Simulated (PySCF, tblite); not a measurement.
# FeH₂S₂ (quintet): changes of charge, part 2 of 3

tblite 0.8.0 and PySCF 2.14.0. Atoms count from 0. Earlier steps stand in the parts before.

### Step 12. Single point (FeH2S2 (quintet)): wB97X-D3(BJ)/ma-def2-SVP in acetonitrile

Geometry: BP86-D3(BJ)/def2-SVP.

What the job is given:

```
{"job": {"kind": "sp", "xc": "wB97X", "basis": "ma-def2-SVP", "d3": "d3bj", "grid": 2, "solvent": "acetonitrile"}, "charge": 0, "multiplicity": 5}
Fe    -0.063185     0.017792     0.014716
S     -0.028615     0.288840     2.205117
H      1.342330     0.275010     2.140617
S      0.069048    -0.272561    -2.165070
H     -1.302365    -0.303417    -2.229723
```

Standard output:

```text
final grid: 47496 points
cycle   1  E = -2060.9506810090  dE = -1.986e-03  |g| = 2.350e-02  |ddm| = 2.734e-01
cycle   2  E = -2060.9508936075  dE = -2.126e-04  |g| = 2.261e-02  |ddm| = 1.198e-01
cycle   3  E = -2060.9511211383  dE = -2.275e-04  |g| = 3.954e-03  |ddm| = 2.764e-02
cycle   4  E = -2060.9511531184  dE = -3.198e-05  |g| = 1.962e-03  |ddm| = 2.363e-02
cycle   5  E = -2060.9511686140  dE = -1.550e-05  |g| = 1.326e-03  |ddm| = 1.131e-02
cycle   6  E = -2060.9511782101  dE = -9.596e-06  |g| = 1.262e-03  |ddm| = 4.985e-03
cycle   7  E = -2060.9511969187  dE = -1.871e-05  |g| = 1.173e-03  |ddm| = 1.016e-02
cycle   8  E = -2060.9512483564  dE = -5.144e-05  |g| = 9.239e-04  |ddm| = 3.285e-02
cycle   9  E = -2060.9512950257  dE = -4.667e-05  |g| = 4.874e-04  |ddm| = 4.817e-02
cycle  10  E = -2060.9513041807  dE = -9.155e-06  |g| = 2.226e-04  |ddm| = 2.240e-02
cycle  11  E = -2060.9513055949  dE = -1.414e-06  |g| = 1.940e-04  |ddm| = 9.657e-03
cycle  12  E = -2060.9513057955  dE = -2.006e-07  |g| = 1.722e-04  |ddm| = 8.454e-04
cycle  13  E = -2060.9513059383  dE = -1.428e-07  |g| = 1.604e-04  |ddm| = 7.522e-04
cycle  14  E = -2060.9513063317  dE = -3.934e-07  |g| = 1.542e-04  |ddm| = 1.682e-03
cycle  15  E = -2060.9513078625  dE = -1.531e-06  |g| = 1.191e-04  |ddm| = 7.914e-03
cycle  16  E = -2060.9513090091  dE = -1.147e-06  |g| = 6.893e-05  |ddm| = 9.764e-03
cycle  17  E = -2060.9513093444  dE = -3.352e-07  |g| = 2.804e-05  |ddm| = 6.733e-03
cycle  18  E = -2060.9513093746  dE = -3.026e-08  |g| = 1.661e-05  |ddm| = 1.825e-03
cycle  19  E = -2060.9513093772  dE = -2.592e-09  |g| = 1.361e-05  |ddm| = 3.042e-04
converged SCF energy = -2060.9513093772
```

Run time: 6.8 s. Hardware: 1 thread of Arm Neoverse V1, shared host.

### Step 13. Single point (FeH2S2+ (quartet)): wB97X-D3(BJ)/ma-def2-SVP in acetonitrile

Geometry: BP86-D3(BJ)/def2-SVP.

What the job is given:

```
{"job": {"kind": "sp", "xc": "wB97X", "basis": "ma-def2-SVP", "d3": "d3bj", "grid": 2, "solvent": "acetonitrile"}, "charge": 1, "multiplicity": 4}
Fe    -0.880314    -0.106212     0.421626
S      0.597663     1.198329     1.182629
H      1.240860     0.128918     1.778689
S     -0.706697     0.040715    -1.676824
H     -0.214790    -1.247039    -1.778573
```

Standard output:

```text
final grid: 47496 points
cycle   1  E = -2060.6907552995  dE = -2.287e-03  |g| = 4.504e-02  |ddm| = 1.764e-01
cycle   2  E = -2060.6898426036  dE =  9.127e-04  |g| = 7.062e-02  |ddm| = 1.128e-01
cycle   3  E = -2060.6918079091  dE = -1.965e-03  |g| = 4.316e-03  |ddm| = 6.209e-02
cycle   4  E = -2060.6918436111  dE = -3.570e-05  |g| = 2.064e-03  |ddm| = 1.481e-02
cycle   5  E = -2060.6918566711  dE = -1.306e-05  |g| = 8.580e-04  |ddm| = 9.699e-03
cycle   6  E = -2060.6918609250  dE = -4.254e-06  |g| = 7.304e-04  |ddm| = 4.056e-03
cycle   7  E = -2060.6918645001  dE = -3.575e-06  |g| = 6.211e-04  |ddm| = 3.849e-03
cycle   8  E = -2060.6918682341  dE = -3.734e-06  |g| = 5.990e-04  |ddm| = 4.307e-03
cycle   9  E = -2060.6918739803  dE = -5.746e-06  |g| = 5.441e-04  |ddm| = 7.187e-03
cycle  10  E = -2060.6918802650  dE = -6.285e-06  |g| = 5.084e-04  |ddm| = 8.648e-03
cycle  11  E = -2060.6918872885  dE = -7.024e-06  |g| = 4.647e-04  |ddm| = 1.056e-02
cycle  12  E = -2060.6918929972  dE = -5.709e-06  |g| = 4.417e-04  |ddm| = 9.391e-03
cycle  13  E = -2060.6918996706  dE = -6.673e-06  |g| = 4.138e-04  |ddm| = 1.159e-02
cycle  14  E = -2060.6919044647  dE = -4.794e-06  |g| = 3.902e-04  |ddm| = 9.002e-03
cycle  15  E = -2060.6919116596  dE = -7.195e-06  |g| = 3.546e-04  |ddm| = 1.460e-02
cycle  16  E = -2060.6919183657  dE = -6.706e-06  |g| = 3.330e-04  |ddm| = 1.592e-02
cycle  17  E = -2060.6919201773  dE = -1.812e-06  |g| = 3.157e-04  |ddm| = 3.926e-03
cycle  18  E = -2060.6919254144  dE = -5.237e-06  |g| = 2.925e-04  |ddm| = 1.404e-02
cycle  19  E = -2060.6919325780  dE = -7.164e-06  |g| = 2.482e-04  |ddm| = 2.188e-02
cycle  20  E = -2060.6919380725  dE = -5.495e-06  |g| = 2.091e-04  |ddm| = 2.260e-02
cycle  21  E = -2060.6919419191  dE = -3.847e-06  |g| = 1.165e-04  |ddm| = 2.489e-02
cycle  22  E = -2060.6919428051  dE = -8.860e-07  |g| = 9.045e-05  |ddm| = 1.402e-02
cycle  23  E = -2060.6919429153  dE = -1.102e-07  |g| = 4.900e-05  |ddm| = 3.064e-03
cycle  24  E = -2060.6919429401  dE = -2.476e-08  |g| = 3.886e-05  |ddm| = 1.920e-03
cycle  25  E = -2060.6919429536  dE = -1.348e-08  |g| = 3.617e-05  |ddm| = 4.253e-04
cycle  26  E = -2060.6919429626  dE = -9.012e-09  |g| = 3.444e-05  |ddm| = 2.489e-04
converged SCF energy = -2060.6919429626
```

It took 8.9 s on 1 thread of Arm Neoverse V1, shared host.

### Step 14. Single point (FeH2S2+ (sextet)): wB97X-D3(BJ)/ma-def2-SVP

Geometry: BP86-D3(BJ)/def2-SVP, that of another charge or spin state.

What the job is given:

```
{"job": {"kind": "sp", "xc": "wB97X", "basis": "ma-def2-SVP", "d3": "d3bj", "grid": 2}, "charge": 1, "multiplicity": 6}
Fe    -0.063185     0.017792     0.014716
S     -0.028615     0.288840     2.205117
H      1.342330     0.275010     2.140617
S      0.069048    -0.272561    -2.165070
H     -1.302365    -0.303417    -2.229723
```

Standard output:

```text
coarse grid: 25032 points
cycle   1  E = -2046.1476159696  dE =  1.337e+01  |g| = 3.237e+00  |ddm| = 5.744e+01
cycle   2  E = -2027.2574072684  dE =  1.889e+01  |g| = 4.840e+00  |ddm| = 5.692e+01
cycle   3  E = -2052.5936433095  dE = -2.534e+01  |g| = 3.722e+00  |ddm| = 9.691e+00
cycle   4  E = -2054.1919695363  dE = -1.598e+00  |g| = 3.450e+00  |ddm| = 7.536e-01
cycle   5  E = -2054.1914518186  dE =  5.177e-04  |g| = 3.495e+00  |ddm| = 7.240e-01
cycle   6  E = -2054.9645565739  dE = -7.731e-01  |g| = 3.368e+00  |ddm| = 4.878e-01
cycle   7  E = -2054.8795940323  dE =  8.496e-02  |g| = 3.396e+00  |ddm| = 3.408e-01
cycle   8  E = -2054.8800000622  dE = -4.060e-04  |g| = 3.396e+00  |ddm| = 2.095e-03
cycle   9  E = -2055.3528298399  dE = -4.728e-01  |g| = 3.296e+00  |ddm| = 2.534e-01
cycle  10  E = -2041.0701750493  dE =  1.428e+01  |g| = 4.429e+00  |ddm| = 3.422e+01
cycle  11  E = -2056.2038267496  dE = -1.513e+01  |g| = 3.051e+00  |ddm| = 3.414e+01
...
cycle  76  E = -2060.5804412174  dE = -3.075e-06  |g| = 4.957e-04  |ddm| = 1.406e-02
cycle  77  E = -2060.5804426614  dE = -1.444e-06  |g| = 2.236e-04  |ddm| = 1.051e-02
cycle  78  E = -2060.5804419562  dE =  7.052e-07  |g| = 1.050e-03  |ddm| = 7.049e-03
cycle  79  E = -2060.5804439685  dE = -2.012e-06  |g| = 2.988e-04  |ddm| = 1.553e-02
cycle  80  E = -2060.5804434028  dE =  5.657e-07  |g| = 5.737e-04  |ddm| = 9.959e-03
cycle  81  E = -2060.5804444156  dE = -1.013e-06  |g| = 3.290e-04  |ddm| = 1.682e-02
cycle  82  E = -2060.5804444841  dE = -6.850e-08  |g| = 1.258e-04  |ddm| = 3.866e-03
cycle  83  E = -2060.5804445277  dE = -4.363e-08  |g| = 4.973e-05  |ddm| = 1.292e-03
cycle  84  E = -2060.5804445491  dE = -2.138e-08  |g| = 2.190e-05  |ddm| = 6.498e-04
cycle  85  E = -2060.5804445543  dE = -5.245e-09  |g| = 1.545e-05  |ddm| = 3.316e-04
converged SCF energy = -2060.5804445543
```

Run time: 89 s. Hardware: 1 thread of Arm Neoverse V1, shared host.

### Step 15. Relaxing the molecule with GFN2-xTB

This step treats FeH₂S₂+ (sextet).

What the job is given:

```
{"job": {"kind": "relax", "xc": "GFN2-xTB", "basis": "xTB"}, "charge": 1, "multiplicity": 6}
Fe    -0.046900     0.011700     0.009400
S     -0.039300     0.297500     2.182100
H      1.359800     0.267400     2.143800
S      0.066600    -0.257900    -2.185700
H     -1.305600    -0.307300    -2.218400
```

Standard output:

```text
step      E/eV     max force
  0    -274.52563    1.074
  1    -274.55531    0.799
  2    -274.59175    0.657
  3    -274.60358    0.503
  4    -274.65101    0.346
  5    -274.65474    0.340
  6    -274.68662    0.574
  7    -274.71181    0.719
  8    -274.80900    1.008
  9    -274.90022    0.968
 10    -274.96753    1.050
 11    -275.01295    1.029
 12    -275.05281    0.671
 13    -275.07733    0.667
 14    -275.09995    0.546
 15    -275.11114    0.287
 16    -275.11410    0.176
 17    -275.11663    0.208
 18    -275.11887    0.198
 19    -275.12014    0.194
 20    -275.12177    0.171
 21    -275.12762    0.238
 22    -275.13529    0.360
 23    -275.14736    0.368
 24    -275.15317    0.237
 25    -275.15759    0.159
 26    -275.15930    0.054
 27    -275.15982    0.161
 28    -275.16055    0.042
 29    -275.16085    0.045
 30    -275.16101    0.048
 31    -275.16123    0.053
 32    -275.16179    0.064
 33    -275.16307    0.091
 34    -275.16522    0.187
 35    -275.16644    0.227
 36    -275.16818    0.277
 37    -275.16926    0.180
 38    -275.17111    0.098
 39    -275.17222    0.159
 40    -275.17318    0.179
 41    -275.17578    0.246
 42    -275.17910    0.356
 43    -275.13937    1.341
 44    -275.18288    0.201
 45    -275.18582    0.239
 46    -275.16706    1.192
 47    -275.19395    0.171
 48    -275.19937    0.145
 49    -275.16814    1.398
 50    -275.20763    0.092
 51    -275.21157    0.118
 52    -275.21185    0.626
 53    -275.21702    0.150
 54    -275.21860    0.165
 55    -275.22132    0.408
 56    -275.22380    0.144
 57    -275.22572    0.071
 58    -275.22769    0.198
 59    -275.22846    0.055
 60    -275.22896    0.040
 61    -275.22935    0.058
 62    -275.22957    0.040
 63    -275.22976    0.037
 64    -275.22994    0.039
 65    -275.23005    0.028
 66    -275.23020    0.042
 67    -275.23047    0.060
 68    -275.23117    0.097
 69    -275.23190    0.100
 70    -275.23279    0.047
 71    -275.23306    0.043
 72    -275.23317    0.038
 73    -275.23321    0.032
 74    -275.23329    0.029
 75    -275.23361    0.030
 76    -275.23384    0.032
 77    -275.23426    0.027
 78    -275.23452    0.045
 79    -275.23455    0.025
 80    -275.23467    0.093
 81    -275.23480    0.051
 82    -275.23490    0.020
 83    -275.23504    0.034
 84    -275.23510    0.024
 85    -275.23512    0.008
```

Relaxation path: (not every step is listed) (the energy doesn't fall at every step)

| step | energy from step 0 (eV) | largest force (eV/Å) |
| --- | --- | --- |
| 0 | 0.0000 | 1.0737 |
| 1 | -0.0297 | 0.7994 |
| 2 | -0.0661 | 0.6573 |
| 3 | -0.0780 | 0.5029 |
| 4 | -0.1254 | 0.3458 |
| 5 | -0.1291 | 0.3397 |
| 6 | -0.1610 | 0.5744 |
| 7 | -0.1862 | 0.7193 |
| 8 | -0.2834 | 1.0078 |
| 15 | -0.5855 | 0.2868 |
| 22 | -0.6097 | 0.3598 |
| 29 | -0.6352 | 0.0446 |
| 36 | -0.6426 | 0.2775 |
| 43 | -0.6137 | 1.3411 |
| 50 | -0.6820 | 0.0918 |
| 57 | -0.7001 | 0.0707 |
| 64 | -0.7043 | 0.0387 |
| 71 | -0.7074 | 0.0430 |
| 78 | -0.7089 | 0.0447 |
| 80 | -0.7090 | 0.0931 |
| 81 | -0.7092 | 0.0507 |
| 82 | -0.7093 | 0.0203 |
| 83 | -0.7094 | 0.0338 |
| 84 | -0.7095 | 0.0242 |
| 85 | -0.7095 | 0.0076 |

Close pairs (by a distance rule), those that changed most:

| bond | before (Å) | after (Å) | change (Å) |
| --- | --- | --- | --- |
| S1–H2 | 1.400 | 1.323 | -0.077 |
| Fe0–S3 | 2.215 | 2.149 | -0.066 |
| S3–H4 | 1.373 | 1.322 | -0.051 |
| Fe0–S1 | 2.191 | 2.148 | -0.044 |

The final coordinates are the input of the step that follows.

### Step 16. Infrared spectrum with GFN2-xTB

What the job is given:

```
{"job": {"kind": "ir", "xc": "GFN2-xTB", "basis": "xTB"}, "charge": 1, "multiplicity": 6}
Fe    -1.197502     0.055883     0.434726
S      0.473957     0.236293     1.771407
H      1.732294     0.293198     2.175303
S     -0.831639    -0.215732    -1.665197
H     -0.142653    -0.358273    -2.784953
```

Standard output:

```text
mode    cm-1     km/mol
  1      77.3      0.86
  2     107.2     64.33
  3     202.9     15.16
  4     258.3    106.63
  5     266.8      4.33
  6     330.8     11.44
  7     352.7      6.08
  8    2484.5     15.16
  9    2489.8      9.44
ZPE 39.299  H(298)-E 59.023  G(298)-E -44.550 kJ/mol  S 347.39 J/(mol K)
```

Which atoms move in the most intense modes:

| cm⁻¹ | km/mol | atoms |
| --- | --- | --- |
| 107 | 64.3 | H2 45 %, H4 40 % |
| 203 | 15.2 | H2 32 %, H4 28 %, S1 20 %, S3 19 % |
| 258 | 106.6 | H4 61 %, H2 26 % |
| 267 | 4.3 | H2 64 %, H4 29 % |
| 331 | 11.4 | S3 31 %, S1 29 %, Fe0 25 % |
| 353 | 6.1 | Fe0 43 %, S1 25 %, S3 23 % |
| 2484 | 15.2 | H2 75 %, H4 22 % |
| 2490 | 9.4 | H4 75 %, H2 22 % |

### Step 17. Geometry optimisation at BP86-D3(BJ)/def2-SVP

This step treats FeH₂S₂+ (sextet).

What the job is given:

```
{"job": {"xc": "BP86", "basis": "def2-SVP", "d3": "d3bj", "grid": 1, "kind": "geom"}, "charge": 1, "multiplicity": 6}
Fe    -1.197502     0.055883     0.434726
S      0.473957     0.236293     1.771407
H      1.732294     0.293198     2.175303
S     -0.831639    -0.215732    -1.665197
H     -0.142653    -0.358273    -2.784953
```

Standard output:

```text
step   0  E = -2060.86850475  max force = 0.033953
step   1  E = -2060.87759318  max force = 0.013449
step   2  E = -2060.88239205  max force = 0.015239
step   3  E = -2060.88902634  max force = 0.017976
step   4  E = -2060.89691366  max force = 0.018269
step   5  E = -2060.91136145  max force = 0.004402
step   6  E = -2060.91192596  max force = 0.003798
step   7  E = -2060.91214227  max force = 0.001863
step   8  E = -2060.91220157  max force = 0.000864
step   9  E = -2060.91222106  max force = 0.000508
step  10  E = -2060.91221324  max force = 0.000312
step  11  E = -2060.91221027  max force = 0.000241
step  12  E = -2060.91221189  max force = 0.000190
step  13  E = -2060.91221307  max force = 0.000158
optimisation converged
```

Run time: 1.8 min. Hardware: 1 thread of Arm Neoverse V1, shared host.

Step by step:

| step | energy from step 0 (eV) | largest force component (eV/Å) |
| --- | --- | --- |
| 0 | 0.0000 | 1.7459 |
| 1 | -0.2473 | 0.6916 |
| 2 | -0.3779 | 0.7836 |
| 3 | -0.5584 | 0.9244 |
| 4 | -0.7730 | 0.9394 |
| 5 | -1.1662 | 0.2264 |
| 6 | -1.1816 | 0.1953 |
| 7 | -1.1874 | 0.0958 |
| 8 | -1.1891 | 0.0444 |
| 9 | -1.1896 | 0.0261 |
| 10 | -1.1894 | 0.0160 |
| 11 | -1.1893 | 0.0124 |
| 12 | -1.1893 | 0.0098 |
| 13 | -1.1894 | 0.0081 |

Distances of close pairs at the start and the end, largest changes first:

| bond | before (Å) | after (Å) | change (Å) |
| --- | --- | --- | --- |
| S3–H4 | 1.322 | 1.373 | +0.050 |
| S1–H2 | 1.323 | 1.372 | +0.050 |
| Fe0–S1 | 2.148 | 2.186 | +0.038 |
| Fe0–S3 | 2.149 | 2.186 | +0.037 |

The final coordinates are the input of the step that follows.

| at the end point | value |
| --- | --- |
| point group (found at 0.08 Å tolerance) | C2 |
| rotational constants (GHz, main isotopes) | 15.941, 1.984, 1.765 |
| ⟨S²⟩ | 8.758 |

### Step 18. Single point (FeH₂S₂ (quintet)): wB97X-D3(BJ)/ma-def2-SVP

Geometry: BP86-D3(BJ)/def2-SVP, that of another charge or spin state.

What the job is given:

```
{"job": {"kind": "sp", "xc": "wB97X", "basis": "ma-def2-SVP", "d3": "d3bj", "grid": 2}, "charge": 0, "multiplicity": 5}
Fe    -1.183034     0.044107     0.379867
S      0.333874     0.071181     1.953034
H      1.402188     0.218859     1.104192
S     -0.938361    -0.068133    -1.789771
H      0.419618    -0.254780    -1.716165
```

Standard output:

```text
final grid: 47496 points
cycle   1  E = -2060.9106708300  dE = -1.966e-06  |g| = 6.239e-04  |ddm| = 2.385e-03
cycle   2  E = -2060.9106728611  dE = -2.031e-06  |g| = 6.379e-04  |ddm| = 2.378e-03
cycle   3  E = -2060.9106688476  dE =  4.013e-06  |g| = 6.281e-04  |ddm| = 4.736e-03
cycle   4  E = -2060.9106519301  dE =  1.692e-05  |g| = 5.055e-04  |ddm| = 2.327e-02
cycle   5  E = -2060.9106424684  dE =  9.462e-06  |g| = 4.582e-04  |ddm| = 1.790e-02
cycle   6  E = -2060.9106413754  dE =  1.093e-06  |g| = 4.401e-04  |ddm| = 4.100e-03
cycle   7  E = -2060.9106414959  dE = -1.205e-07  |g| = 4.324e-04  |ddm| = 2.891e-03
cycle   8  E = -2060.9106441089  dE = -2.613e-06  |g| = 4.243e-04  |ddm| = 4.261e-03
cycle   9  E = -2060.9106495060  dE = -5.397e-06  |g| = 4.102e-04  |ddm| = 8.920e-03
cycle  10  E = -2060.9106581730  dE = -8.667e-06  |g| = 3.990e-04  |ddm| = 1.482e-02
cycle  11  E = -2060.9106610609  dE = -2.888e-06  |g| = 3.997e-04  |ddm| = 5.003e-03
cycle  12  E = -2060.9106609268  dE =  1.341e-07  |g| = 4.001e-04  |ddm| = 3.034e-04
cycle  13  E = -2060.9106605999  dE =  3.269e-07  |g| = 3.989e-04  |ddm| = 8.871e-04
cycle  14  E = -2060.9106603423  dE =  2.576e-07  |g| = 3.985e-04  |ddm| = 7.582e-04
cycle  15  E = -2060.9106599930  dE =  3.492e-07  |g| = 3.990e-04  |ddm| = 2.986e-03
cycle  16  E = -2060.9106599944  dE = -1.351e-09  |g| = 3.989e-04  |ddm| = 1.769e-04
cycle  17  E = -2060.9106592059  dE =  7.885e-07  |g| = 3.960e-04  |ddm| = 1.547e-03
cycle  18  E = -2060.9106582787  dE =  9.272e-07  |g| = 3.850e-04  |ddm| = 2.017e-03
cycle  19  E = -2060.9106575124  dE =  7.662e-07  |g| = 3.375e-04  |ddm| = 9.205e-03
cycle  20  E = -2060.9106604534  dE = -2.941e-06  |g| = 2.642e-04  |ddm| = 1.618e-02
cycle  21  E = -2060.9106635440  dE = -3.091e-06  |g| = 2.295e-04  |ddm| = 1.003e-02
cycle  22  E = -2060.9106655930  dE = -2.049e-06  |g| = 2.090e-04  |ddm| = 7.290e-03
cycle  23  E = -2060.9106688233  dE = -3.230e-06  |g| = 1.837e-04  |ddm| = 1.212e-02
cycle  24  E = -2060.9106708894  dE = -2.066e-06  |g| = 1.490e-04  |ddm| = 9.517e-03
cycle  25  E = -2060.9106724863  dE = -1.597e-06  |g| = 1.340e-04  |ddm| = 9.079e-03
cycle  26  E = -2060.9106731158  dE = -6.295e-07  |g| = 1.262e-04  |ddm| = 4.493e-03
cycle  27  E = -2060.9106734492  dE = -3.335e-07  |g| = 1.214e-04  |ddm| = 3.148e-03
cycle  28  E = -2060.9106735265  dE = -7.722e-08  |g| = 1.066e-04  |ddm| = 3.503e-03
cycle  29  E = -2060.9106736654  dE = -1.390e-07  |g| = 7.710e-05  |ddm| = 8.069e-03
cycle  30  E = -2060.9106737219  dE = -5.646e-08  |g| = 6.812e-05  |ddm| = 3.106e-03
cycle  31  E = -2060.9106737406  dE = -1.870e-08  |g| = 6.563e-05  |ddm| = 1.410e-03
cycle  32  E = -2060.9106737492  dE = -8.600e-09  |g| = 6.617e-05  |ddm| = 1.466e-04
converged SCF energy = -2060.9106737492
```

Run time: 2.5 min. Hardware: 1 thread of Arm Neoverse V1, shared host; peak memory 0.58 GiB.

### Step 19. Single point (FeH₂S₂+ (sextet)): wB97X-D3(BJ)/ma-def2-SVP

Geometry: BP86-D3(BJ)/def2-SVP.

What the job is given:

```
{"job": {"kind": "sp", "xc": "wB97X", "basis": "ma-def2-SVP", "d3": "d3bj", "grid": 2}, "charge": 1, "multiplicity": 6}
Fe    -1.183034     0.044107     0.379867
S      0.333874     0.071181     1.953034
H      1.402188     0.218859     1.104192
S     -0.938361    -0.068133    -1.789771
H      0.419618    -0.254780    -1.716165
```

Standard output:

```text
coarse grid: 25032 points
cycle   1  E = -2046.2395151536  dE =  1.330e+01  |g| = 3.257e+00  |ddm| = 4.349e+01
cycle   2  E = -2026.8393489689  dE =  1.940e+01  |g| = 4.912e+00  |ddm| = 4.421e+01
cycle   3  E = -2052.3484207860  dE = -2.551e+01  |g| = 3.754e+00  |ddm| = 1.009e+01
cycle   4  E = -2054.0628599670  dE = -1.714e+00  |g| = 3.473e+00  |ddm| = 6.849e-01
cycle   5  E = -2053.9011826910  dE =  1.617e-01  |g| = 3.549e+00  |ddm| = 6.584e-01
cycle   6  E = -2054.3596339659  dE = -4.585e-01  |g| = 3.483e+00  |ddm| = 3.234e-01
cycle   7  E = -2054.2698919167  dE =  8.974e-02  |g| = 3.507e+00  |ddm| = 3.158e-01
cycle   8  E = -2054.3108977492  dE = -4.101e-02  |g| = 3.501e+00  |ddm| = 8.760e-02
cycle   9  E = -2054.2669503328  dE =  4.395e-02  |g| = 3.509e+00  |ddm| = 6.930e-02
cycle  10  E = -2040.4577443905  dE =  1.381e+01  |g| = 4.264e+00  |ddm| = 1.700e+01
cycle  11  E = -2054.9573729245  dE = -1.450e+01  |g| = 3.340e+00  |ddm| = 1.704e+01
...
cycle  47  E = -2060.5938534796  dE = -9.070e-07  |g| = 1.774e-04  |ddm| = 3.801e-03
cycle  48  E = -2060.5938542036  dE = -7.240e-07  |g| = 1.501e-04  |ddm| = 3.831e-03
cycle  49  E = -2060.5938545617  dE = -3.581e-07  |g| = 1.248e-04  |ddm| = 2.409e-03
cycle  50  E = -2060.5938547123  dE = -1.506e-07  |g| = 1.039e-04  |ddm| = 1.510e-03
cycle  51  E = -2060.5938549458  dE = -2.335e-07  |g| = 8.559e-05  |ddm| = 1.878e-03
cycle  52  E = -2060.5938552458  dE = -3.000e-07  |g| = 5.586e-05  |ddm| = 2.868e-03
cycle  53  E = -2060.5938553972  dE = -1.514e-07  |g| = 3.762e-05  |ddm| = 2.725e-03
cycle  54  E = -2060.5938554178  dE = -2.057e-08  |g| = 2.401e-05  |ddm| = 6.748e-04
cycle  55  E = -2060.5938554365  dE = -1.873e-08  |g| = 1.388e-05  |ddm| = 1.067e-03
cycle  56  E = -2060.5938554390  dE = -2.463e-09  |g| = 1.107e-05  |ddm| = 1.836e-04
converged SCF energy = -2060.5938554390
```

It took 67 s on 1 thread of Arm Neoverse V1, shared host.

[end of part 2 of 3]
